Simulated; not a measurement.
# In4CSe4O: the cost of one run

Method: DFT PBE+D3(BJ), scalar-relativistic, plane waves, PAW.

A COD entry behind a cell of this session may itself be a prediction, so a difference from it is no test against experiment.

5 further runs of the same task are left out: 5 set aside as unsound or not needed.

## 1. The system as given

It takes space group P3m1 (No. 156, trigonal). The conventional cell has a = 4.036 Å, b = 4.036 Å, c = 30.664 Å, α = 90.00°, β = 90.00°, γ = 120.00°. Around Se (site symmetry 3m) lie 3 In at 2.66 Å. In (site symmetry 3m) has 3 Se at 2.66 Å and 1 In at 2.79 Å as nearest neighbours.

Structure file:

```
Se In
1.0
     4.03639    0.00000    0.00000
    -2.01820    3.49562    0.00000
     0.00000    0.00000   30.66392
Se In
4 4
Direct
  0.00000 0.00000 0.27720
  0.00000 0.00000 0.45202
  0.66667 0.33333 0.54798
  0.66667 0.33333 0.72280
  0.66667 0.33333 0.31903
  0.66667 0.33333 0.41012
  0.33333 0.66667 0.58981
  0.33333 0.66667 0.68090
```

Miller indices refer to the conventional cell of the relaxed bulk, R3m (No. 160): a = 4.036 Å, b = 4.036 Å, c = 24.910 Å, α = 90.00°, β = 90.00°, γ = 120.00°.

It is a (001) slab, 13.7 Å thick as cut, with 17 Å of vacuum; its outer planes are Se (top) and Se (bottom). An earlier relaxation, lower half held, gave -44273.8900 eV, gap on the mesh 1.01 eV, ionisation potential 5.62 eV, electron affinity 4.61 eV.

## 2. Start: CO, top (Se)

File input.yaml:

```yaml
crystal:
  lattice:
    - [4.0363944476, 0.0, 0.0]
    - [-2.0181972238, 3.4956201313, 0.0]
    - [0.0, 0.0, 33.8139201605]
  atoms:
    - { symbol: Se, position: [0.0, 0.0, 0.2513757636] }
    - { symbol: In, position: [0.6666666667, 0.3333333333, 0.2893102029] }
    - { symbol: In, position: [0.6666666667, 0.3333333333, 0.3719133196] }
    - { symbol: Se, position: [0.0, 0.0, 0.409907961] }
    - { symbol: Se, position: [0.6666666667, 0.3333333333, 0.4969351383] }
    - { symbol: In, position: [0.3333333333, 0.6666666667, 0.5348695776] }
    - { symbol: In, position: [0.3333333333, 0.6666666667, 0.6174726944] }
    - { symbol: Se, position: [0.6666666667, 0.3333333333, 0.6554673358] }
    - { symbol: C, position: [0.6666666667, 0.3333333333, 0.7152060466] }
    - { symbol: O, position: [0.6666666667, 0.3333333333, 0.7492157088] }
basis:
  ecutwfc: 420
kpoints:
  mp_grid: { grid: [9, 9, 1] }
hamiltonian:
  xc: pbe
  dispersion: d3bj
scf:
  occupations: { method: gaussian, width: 0.05 }
output:
  forces: true
  eigenvalues: true
  write_density: true
  write_potential: true
  elf: true
  volumetric_format: npy
relax:
  adjacent_minimum: "off"
  f_tol: 0.03
  max_steps: 70
  constraints: [{ sites: [0, 1, 2, 3] }]
efield:
  axis: 3
  dipole_correction: true
  ramp_width: 0.04
```

On the command line:

```bash
$ dft run input.yaml --threads 2 --pin off --max-ram 5120MiB --backend cpu --events-out ev --progress --plain --runs-dir out
```

**Question.** How long does this run take on 2 threads of Arm Neoverse V2, shared host, and how much memory does it need?

About 7.4 min, with a peak of 0.95 GiB.
